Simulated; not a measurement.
# CH5BO2: molecular dynamics

Aim: follow the molecule's vibrations and see whether its bonds hold. The start is relaxed first. Runs: 40 steps of 2 fs at constant energy, with velocities drawn for 500 K; 250 steps of 0.5 fs at constant energy, with velocities drawn for 700 K. SMILES of the start: CB(O)O.

Program: an electronic-structure code. Level of theory: RKS CAM-B3LYP-D4/def2-SVP. These are calculated values, not measurements.

### 1 The starting structure

Bond lengths: B1–O2 1.410 Å, O2–H3 1.010 Å, B1–C4 1.600 Å, C4–H5 1.110 Å, C4–H6 1.110 Å, C4–H7 1.110 Å, B1–O8 1.410 Å, O8–H9 1.010 Å. Angles: B1–O2–H3 109.5°, O2–B1–C4 120.0°, O2–B1–O8 120.0°, C4–B1–O8 120.0°, B1–C4–H5 109.5°, B1–C4–H6 109.5°, B1–C4–H7 109.5°, H5–C4–H6 109.4°, H5–C4–H7 109.4°, H6–C4–H7 109.4°, B1–O8–H9 109.5°.

Structure file:

```xyz
9

B     0.0000    0.0000    0.0000
O     0.0000    0.0000    1.4100
H    -0.9095   -0.2814    1.7471
C     1.3856    0.0000   -0.8000
H     1.7152   -1.0462   -0.9702
H     1.2491    0.5080   -1.7774
H     2.1552    0.5381   -0.2082
O    -1.2211    0.0000   -0.7050
H    -1.7308   -0.8467   -0.4965
```

### 2 Relaxing the start

The input, input.yaml:

```yaml
crystal:
  periodic: [false, false, false]
  atoms:
    - { symbol: B, position_ang: [0.0, 0.0, 0.0] }
    - { symbol: O, position_ang: [0.0, 0.0, 1.41] }
    - { symbol: H, position_ang: [-0.9095, -0.2814, 1.7471] }
    - { symbol: C, position_ang: [1.3856, 0.0, -0.8] }
    - { symbol: H, position_ang: [1.7152, -1.0462, -0.9702] }
    - { symbol: H, position_ang: [1.2491, 0.508, -1.7774] }
    - { symbol: H, position_ang: [2.1552, 0.5381, -0.2082] }
    - { symbol: O, position_ang: [-1.2211, 0.0, -0.705] }
    - { symbol: H, position_ang: [-1.7308, -0.8467, -0.4965] }
basis:
  gaussian: { orbitals: def2-SVP }
hamiltonian:
  xc: cam_b3lyp
  dispersion: d4
relax:
  f_tol: 0.02
  max_steps: 40
```

Command:

```
$ dft run input.yaml --threads 2 --pin off --max-ram 3072MiB --backend cpu --events-out ev --progress --plain --runs-dir out
```

The log of the run, cut to the lines that bear on the results:

```text
Warning: RAYON_NUM_THREADS=2 ignored (pool sized by the plan → 2); use --threads N
[...]
Functional definition: CAM-B3LYP
[...]
883 factors; integrals over basis functions are off by at most 4.7e-4 eV
257 factors; integrals over basis functions are off by at most 8.6e-7 eV
[...]
mean field -5884.71175749 eV, -216.2591682867 hartree, gradient 9.7e-6 eV, S^2 0.000000; 0 other end points of the search recorded, 0 dependent functions left out
[...]
reference -5884.71186040 eV, -216.2591720686 hartree; 16, 16 occupied and 65, 65 virtual orbitals, 883 factors
relax step   1: F+E_penalty+E_count = -5884.80742757 eV  Δ(F+E_penalty+E_count) = +0.000e0 eV  max|allowed force component| = 2.162e0 eV/Å  Δτ_max = 0.0000 Å  (26 SCF iters, accepted)
[...]
relax step   6: F+E_penalty+E_count = -5885.32212746 eV  Δ(F+E_penalty+E_count) = -1.343e-3 eV  max|allowed force component| = 3.688e-2 eV/Å  Δτ_max = 0.0150 Å  (26 SCF iters, accepted)
[...]
relax step   7: F+E_penalty+E_count = -5885.32237583 eV  Δ(F+E_penalty+E_count) = -2.484e-4 eV  max|allowed force component| = 6.524e-3 eV/Å  Δτ_max = 0.0080 Å  (26 SCF iters, accepted)
883 factors; integrals over basis functions are off by at most 3.8e-4 eV
257 factors; integrals over basis functions are off by at most 1.3e-6 eV
[...]
mean field -5885.22629892 eV, -216.2780773355 hartree, gradient 4.2e-5 eV, S^2 0.000000; 1 other end points of the search recorded, 0 dependent functions left out
[...]
reference -5885.22639844 eV, -216.2780809930 hartree; 16, 16 occupied and 65, 65 virtual orbitals, 883 factors
Total energy: -5885.32247536 eV, -216.2816117546 hartree
Atom 0 at     0.007390    -0.141101    -0.048624 Å, force     0.006524     0.000929    -0.003345 eV/Å
Atom 1 at    -0.014336    -0.120022     1.316769 Å, force    -0.000645    -0.000588     0.003125 eV/Å
Atom 2 at    -0.876130    -0.258506     1.724239 Å, force     0.000138     0.000629     0.000502 eV/Å
Atom 3 at     1.383152     0.032366    -0.782514 Å, force    -0.005332    -0.003387     0.003286 eV/Å
Atom 4 at     1.834824    -0.962249    -0.937112 Å, force     0.001789    -0.000583    -0.000676 eV/Å
Atom 5 at     1.264052     0.490333    -1.774529 Å, force     0.001360     0.001893     0.000061 eV/Å
Atom 6 at     2.094889     0.622761    -0.188661 Å, force     0.000019     0.001528    -0.001344 eV/Å
Atom 7 at    -1.116383    -0.330776    -0.801258 Å, force    -0.003514    -0.001092    -0.001337 eV/Å
Atom 8 at    -1.933757    -0.461005    -0.308510 Å, force    -0.000339     0.000670    -0.000270 eV/Å
Dipole moment:    -0.461987    -0.088241     0.248655 e Å
```

It took 9.9 s on 2 threads of Arm Neoverse V2, shared host; peak memory 0.16 GiB.

Step by step:

| step | energy from step 1 (eV) | largest force component (eV/Å) |
| --- | --- | --- |
| 1 | 0.0000 | 2.1617 |
| 2 | -0.1816 | 2.8941 |
| 3 | -0.4044 | 1.2476 |
| 4 | -0.4482 | 0.8769 |
| 5 | -0.5134 | 0.0888 |
| 6 | -0.5147 | 0.0369 |
| 7 | -0.5149 | 0.0065 |

Step 1 is the start.

After: Bond lengths: B1–O2 1.366 Å, O2–H3 0.963 Å, B1–C4 1.569 Å, C4–H5 1.103 Å, C4–H6 1.099 Å, C4–H7 1.099 Å, B1–O8 1.366 Å, O8–H9 0.963 Å. Angles: B1–O2–H3 115.8°, O2–B1–C4 118.7°, O2–B1–O8 122.7°, C4–B1–O8 118.6°, B1–C4–H5 109.0°, B1–C4–H6 111.9°, B1–C4–H7 112.0°, H5–C4–H6 107.1°, H5–C4–H7 107.2°, H6–C4–H7 109.5°, B1–O8–H9 115.8°.

### 3 Run 1

40 steps of 2 fs at constant energy, with velocities drawn for 500 K, from the relaxed start.

The input, input.yaml:

```yaml
crystal:
  periodic: [false, false, false]
  atoms:
    - { symbol: B, position_ang: [0.00739, -0.141101, -0.048624] }
    - { symbol: O, position_ang: [-0.014336, -0.120022, 1.316769] }
    - { symbol: H, position_ang: [-0.87613, -0.258506, 1.724239] }
    - { symbol: C, position_ang: [1.383152, 0.032366, -0.782514] }
    - { symbol: H, position_ang: [1.834824, -0.962249, -0.937112] }
    - { symbol: H, position_ang: [1.264052, 0.490333, -1.774529] }
    - { symbol: H, position_ang: [2.094889, 0.622761, -0.188661] }
    - { symbol: O, position_ang: [-1.116383, -0.330776, -0.801258] }
    - { symbol: H, position_ang: [-1.933757, -0.461005, -0.30851] }
basis:
  gaussian: { orbitals: def2-SVP }
hamiltonian:
  xc: cam_b3lyp
  dispersion: d4
md:
  timestep: 2.0
  n_steps: 40
  ensemble: nve
  temperature: 500.0
  initial_velocities: maxwell_boltzmann
  seed: 528515
```

Command:

```
$ dft run input.yaml --threads 2 --pin off --max-ram 3072MiB --backend cpu --events-out ev --progress --plain --runs-dir out
```

The log of the run, cut to the lines that bear on the results:

```text
Warning: RAYON_NUM_THREADS=2 ignored (pool sized by the plan → 2); use --threads N
[...]
[... 1 set-up line as earlier in the session ...]
[...]
882 factors; integrals over basis functions are off by at most 3.7e-4 eV
257 factors; integrals over basis functions are off by at most 1.3e-6 eV
[...]
mean field -5885.22629834 eV, -216.2780773144 hartree, gradient 1.7e-5 eV, S^2 0.000000; 0 other end points of the search recorded, 0 dependent functions left out
[...]
reference -5885.22639799 eV, -216.2780809764 hartree; 16, 16 occupied and 65, 65 virtual orbitals, 882 factors
md step     0: t =     0.00 fs  T =   500.0 K  F+E_penalty+E_count = -5885.32237526 eV  E_kin = 0.452410 eV  conserved = -5884.86996526 eV  (24 SCF iters)
[...]
md step    10: t =    20.00 fs  T =   293.1 K  F+E_penalty+E_count = -5885.12473218 eV  E_kin = 0.265189 eV  conserved = -5884.85954315 eV  (26 SCF iters, 5 dispersion substeps)
[...]
Total energy: -5885.02287558 eV, -216.2706016657 hartree
Atom 0 at     0.003872    -0.167251    -0.072428 Å, force     0.347905     0.584896    -0.160553 eV/Å
Atom 1 at    -0.040640    -0.065944     1.298346 Å, force     0.163743    -0.398395     0.173231 eV/Å
Atom 2 at    -0.818579    -0.349661     1.809395 Å, force     0.293399     0.258820    -0.556603 eV/Å
Atom 3 at     1.431876     0.032727    -0.782088 Å, force    -2.102614     0.885757     1.564122 eV/Å
Atom 4 at     1.708912    -0.774064    -1.364660 Å, force     0.553400    -2.395021    -1.419800 eV/Å
Atom 5 at     1.529835     0.864958    -1.444622 Å, force    -0.298581     1.131428    -0.584600 eV/Å
Atom 6 at     2.154744     0.147269    -0.014734 Å, force     1.085411     0.170866     1.010745 eV/Å
Atom 7 at    -1.145424    -0.362324    -0.788190 Å, force    -0.242431    -0.436965     0.835077 eV/Å
Atom 8 at    -1.855444    -0.538635    -0.134764 Å, force     0.199767     0.198614    -0.861620 eV/Å
Dipole moment:    -0.375804    -0.160793     0.310961 e Å
```

It took 48 s on 2 threads of Arm Neoverse V2, shared host; peak memory 0.16 GiB.

### 4 What the atoms did

The trajectory, every 3 steps (energies from step 0):

| time (fs) | T (K) | potential energy change (meV/atom) | total energy change (meV/atom) |
| --- | --- | --- | --- |
| 0.0 | 500 | 0.0 | 0.00 |
| 6.0 | 227 | 30.6 | 3.12 |
| 12.0 | 242 | 30.0 | 4.06 |
| 18.0 | 173 | 40.7 | 7.82 |
| 24.0 | 177 | 38.1 | 5.68 |
| 30.0 | 203 | 32.5 | 2.64 |
| 36.0 | 389 | 13.7 | 2.54 |
| 42.0 | 304 | 22.1 | 2.37 |
| 48.0 | 238 | 30.4 | 4.03 |
| 54.0 | 228 | 32.5 | 5.11 |
| 60.0 | 153 | 42.6 | 7.73 |
| 66.0 | 291 | 25.0 | 3.91 |
| 72.0 | 280 | 24.5 | 2.34 |
| 78.0 | 319 | 20.4 | 2.17 |
| 80.0 | 243 | 33.3 | 7.48 |

time (fs), T (K) and a bar:
```
      0.0        500 ##############################
      4.0        267 ############
      6.0        227 #########
     10.0        278 #############
     14.0        207 ########
     18.0        173 #####
     20.0        293 ##############
     24.0        177 #####
     28.0        107 
     32.0        284 ##############
     34.0        288 ##############
     38.0        299 ###############
     42.0        304 ###############
     46.0        311 ################
     48.0        238 ##########
     52.0        273 #############
     56.0        294 ##############
     60.0        153 ####
     62.0        235 ##########
     66.0        291 ##############
     70.0        228 #########
     74.0        188 ######
     76.0        230 #########
     80.0        243 ##########
```

### 5 Positions and forces

Extended XYZ, with forces in eV/Å:

```xyz
9
time_fs=10.0 T=278 dE=0.2171
B     0.033   -0.127   -0.054   -0.074    0.149    0.884
O    -0.065   -0.113    1.313    0.162   -0.246    0.683
H    -0.862   -0.466    1.761    0.641    0.395   -0.650
C     1.354    0.035   -0.810    0.971    0.003    0.076
H     1.724   -0.982   -0.965    0.122   -0.415   -0.213
H     1.267    0.499   -1.795   -0.146    0.108   -0.136
H     2.146    0.518   -0.239    0.168    0.332    0.199
O    -1.067   -0.334   -0.781   -2.275   -0.253    0.456
H    -1.804   -0.376   -0.120    0.432   -0.073   -1.298
9
time_fs=20.0 T=293 dE=0.1976
B     0.053   -0.104   -0.011   -1.254   -0.335   -1.405
O    -0.074   -0.105    1.333    0.986    0.117    0.460
H    -0.866   -0.564    1.602   -0.495   -0.009    0.343
C     1.401    0.027   -0.834   -1.531    0.685    0.652
H     1.641   -0.989   -1.086    0.642   -0.906   -0.157
H     1.189    0.534   -1.776    0.071    0.218   -0.200
H     2.185    0.531   -0.285    0.600    0.057    0.190
O    -1.090   -0.347   -0.778    1.176    0.177   -0.267
H    -1.947   -0.382   -0.357   -0.196   -0.004    0.383
9
time_fs=30.0 T=203 dE=0.2922
B    -0.002   -0.108   -0.038    1.683   -0.258    1.508
O    -0.053   -0.104    1.370    0.197    0.045   -1.859
H    -0.910   -0.454    1.620   -0.298    0.034    0.482
C     1.406    0.025   -0.830   -1.502    0.800    0.547
H     1.768   -0.918   -1.161    0.022   -1.542   -0.516
H     1.221    0.608   -1.728   -0.041    0.252   -0.499
H     2.283    0.435   -0.360    0.264    0.633    0.888
O    -1.088   -0.354   -0.788    0.371    0.064   -1.200
H    -1.976   -0.390   -0.467   -0.696   -0.028    0.650
9
time_fs=40.0 T=258 dE=0.2603
B     0.025   -0.139   -0.001   -1.137   -0.176   -2.494
O    -0.035   -0.109    1.337   -0.190    0.159    1.373
H    -0.857   -0.165    1.867    0.607   -0.048   -0.860
C     1.373    0.031   -0.816   -1.352    0.980    1.388
H     1.634   -0.914   -1.192    0.821   -1.775   -0.455
H     1.283    0.663   -1.684   -0.341    0.576   -0.490
H     2.105    0.448   -0.153    1.073    0.113    0.390
O    -1.092   -0.355   -0.832   -0.372    0.229    2.061
H    -1.914   -0.402   -0.278    0.891   -0.058   -0.912
9
time_fs=50.0 T=206 dE=0.3093
B    -0.007   -0.178   -0.078    1.083    0.779    2.744
O     0.002   -0.105    1.321   -0.172    0.013   -0.796
H    -0.823    0.062    1.791   -0.109   -0.240   -0.160
C     1.340    0.039   -0.760   -0.452    0.608    0.407
H     1.657   -0.887   -1.120    0.683   -1.989   -1.333
H     1.210    0.746   -1.556    0.175    0.504   -0.833
H     2.107    0.327   -0.084    0.820    0.731    0.852
O    -1.083   -0.345   -0.817   -2.042   -0.419   -0.628
H    -1.882   -0.503   -0.294    0.015    0.013   -0.254
9
time_fs=60.0 T=153 dE=0.3832
B    -0.001   -0.172   -0.026   -0.162   -0.250   -2.847
O     0.026   -0.097    1.289   -0.257    0.173    1.644
H    -0.856    0.059    1.606   -0.762   -0.083    0.839
C     1.381    0.023   -0.731   -1.556    1.341    0.407
H     1.709   -0.784   -1.288    0.954   -2.450   -1.072
H     1.298    0.772   -1.497   -0.316    0.958   -0.647
H     2.116    0.378   -0.051    1.008    0.121    0.870
O    -1.145   -0.349   -0.816    2.172    0.498    0.008
H    -1.960   -0.620   -0.438   -1.081   -0.307    0.798
9
time_fs=70.0 T=228 dE=0.3165
B    -0.005   -0.175   -0.090    0.179    0.137    1.679
O    -0.001   -0.076    1.320   -0.701   -0.282   -1.136
H    -0.870   -0.138    1.768    0.621    0.044   -0.492
C     1.441    0.026   -0.766   -2.801    1.024    1.617
H     1.776   -0.805   -1.274    0.730   -2.201   -1.698
H     1.330    0.871   -1.410    0.187    0.820   -0.988
H     2.159    0.250   -0.016    0.818    0.396    0.999
O    -1.167   -0.352   -0.803   -0.026   -0.449    0.297
H    -1.976   -0.667   -0.341    0.994    0.510   -0.276
9
time_fs=80.0 T=243 dE=0.2996
B     0.004   -0.167   -0.072    0.348    0.585   -0.161
O    -0.041   -0.066    1.298    0.164   -0.398    0.173
H    -0.819   -0.350    1.809    0.293    0.259   -0.557
C     1.432    0.033   -0.782   -2.103    0.886    1.564
H     1.709   -0.774   -1.365    0.553   -2.395   -1.420
H     1.530    0.865   -1.445   -0.299    1.131   -0.585
H     2.155    0.147   -0.015    1.085    0.171    1.011
O    -1.145   -0.362   -0.788   -0.242   -0.437    0.835
H    -1.855   -0.539   -0.135    0.200    0.199   -0.862
```

On run 1: The temperature starts at 500 K and averages 253 K in the second half, where it ranges from 153 to 340 K. About half is expected from a start at a minimum: kinetic energy passes into potential energy until both shares match. The total energy strays from its start by at most 7.82 meV/atom, 30 % of the mean kinetic energy, which is poor: the step of 2 fs is too long for the fastest motion. The bonds all hold.

(Continued in part 2 of 2.)
